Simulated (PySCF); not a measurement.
# C2H10BNO: the cost of one run

Computed with PySCF 2.14.0, with density-fitted response routines of our own, on a single molecule in the gas phase. Atoms are numbered from 0 throughout.

## 1. The molecule as given

15 atoms, charge 0, multiplicity 1; geometry from: GFN2-xTB. The atoms were then displaced at random by about 0.01 Å, so the start is not that level's minimum.

Bonds of the start (Å): C0–C1 1.50, C1–O2 1.39, O2–B3 1.45, B3–N4 1.77, C0–H5 1.11, C0–H6 1.07, C0–H7 1.11, C1–H8 1.12, C1–H9 1.11, B3–H10 1.16, B3–H11 1.20, N4–H12 0.98, N4–H13 1.00, N4–H14 1.02.

## 2. Optimising the geometry at PBE0-D3(BJ)/def2-SVP

The job: settings as JSON, then the geometry in Å.

```
{"job": {"xc": "PBE0", "basis": "def2-SVP", "d3": "d3bj", "grid": 1, "shake": 0.01, "kind": "geom"}, "charge": 0, "multiplicity": 1}
C     -2.409190    -0.060010    -0.252260
C     -0.979720     0.226580     0.115700
O     -0.137890    -0.436630    -0.774100
B      1.177770    -0.875910    -0.342910
N      2.213040     0.544420    -0.521010
H     -3.098880     0.516740     0.405890
H     -2.630690    -1.099760    -0.180140
H     -2.595780     0.283580    -1.286590
H     -0.795730    -0.090440     1.173130
H     -0.789240     1.318230     0.085620
H      1.613800    -1.634020    -1.108960
H      1.280320    -1.131140     0.828300
H      3.140630     0.302370    -0.301950
H      2.113810     0.852000    -1.466890
H      1.882420     1.266600     0.113270
```

On the command line:

```console
OMP_NUM_THREADS=1 python probes_run.py task.json out
```

This one command runs all jobs of the session in turn.

Q: Estimate the wall time and peak memory of this first job on 1 thread of Arm Neoverse V2, shared host.

About 37 s, with a peak of 0.51 GiB.
